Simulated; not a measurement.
# C2H4ClNOSi: the cost of one run

The runs use an electronic-structure code; RKS PBE0-D4/def2-SVP.

## Step 1: The starting structure

SMILES `CO[SiH](Cl)C#N`, 10 atoms, charge 0, spin multiplicity 1.

Atoms are counted from 1 here; the program's logs count them from 0.

Bond lengths: C1–O2 1.425 Å, C1–H7 1.108 Å, C1–H8 1.112 Å, C1–H9 1.113 Å, O2–Si3 1.651 Å, Si3–Cl4 2.070 Å, Si3–C5 1.865 Å, Si3–H10 1.485 Å, C5–N6 1.174 Å. Angles: O2–C1–H7 107.9°, O2–C1–H8 111.3°, O2–C1–H9 111.4°, H7–C1–H8 108.7°, H7–C1–H9 108.8°, H8–C1–H9 108.7°, C1–O2–Si3 125.8°, O2–Si3–Cl4 112.3°, O2–Si3–C5 109.0°, O2–Si3–H10 107.9°, Cl4–Si3–C5 105.7°, Cl4–Si3–H10 111.3°, C5–Si3–H10 110.6°, Si3–C5–N6 177.7°.

Geometry (Å):

```xyz
10
C2H4ClNOSi
C    -0.3712   -1.1912    1.0065
O     0.7811   -0.6155    0.3962
Si    0.7735    0.4604   -0.8566
Cl   -0.1320   -0.3125   -2.5498
C    -0.2433    1.9480   -0.3741
N    -0.8850    2.8671   -0.0266
H    -0.0259   -1.9101    1.7756
H    -0.9935   -1.7359    0.2626
H    -0.9998   -0.4156    1.4981
H     2.1792    0.8541   -1.1290
```

This geometry comes from a loose relaxation at PBE in a small basis, which is not shown.

## Step 3: The grid

The axes are (1) angle H7–C1–H9: 9 values from 73.6 to 143.6 °; (2) angle H8–C1–O2: 9 values from 86.2 to 136.2 °.

Nothing else is relaxed (all other coordinates rigid). Energies count from the relaxed molecule at the same level.

(The set-up runs are not shown.)

## Step 4: Grid point angle H7–C1–H9 = 73.6°, angle H8–C1–O2 = 92.4°

The input, input.yaml:

```yaml
crystal:
  periodic: [false, false, false]
  atoms:
    - { symbol: C, position_ang: [-0.371181, -1.18701, 0.997319] }
    - { symbol: O, position_ang: [0.759943, -0.622657, 0.372601] }
    - { symbol: Si, position_ang: [0.772079, 0.455271, -0.85441] }
    - { symbol: Cl, position_ang: [-0.134544, -0.286675, -2.54035] }
    - { symbol: C, position_ang: [-0.235621, 1.936246, -0.355383] }
    - { symbol: "N", position_ang: [-0.866357, 2.845487, -0.008996] }
    - { symbol: H, position_ang: [-0.407289, -1.391243, 2.076178] }
    - { symbol: H, position_ang: [-0.7051, -1.667481, 0.062881] }
    - { symbol: H, position_ang: [-1.01604, -0.409048, 1.440213] }
    - { symbol: H, position_ang: [2.165073, 0.846944, -1.129863] }
basis:
  gaussian: { orbitals: def2-SVP }
hamiltonian:
  xc: pbe0
  dispersion: d4
output:
  forces: true
```

Run with:

```
$ dft run input.yaml --threads 1 --pin off --max-ram 2560MiB --backend cpu --events-out ev --progress --plain --runs-dir out
```

**Question.** How long does this run take on 1 thread of Arm Neoverse V1, shared host, and how much memory does it need?

About 5.3 s, with a peak of 0.23 GiB.
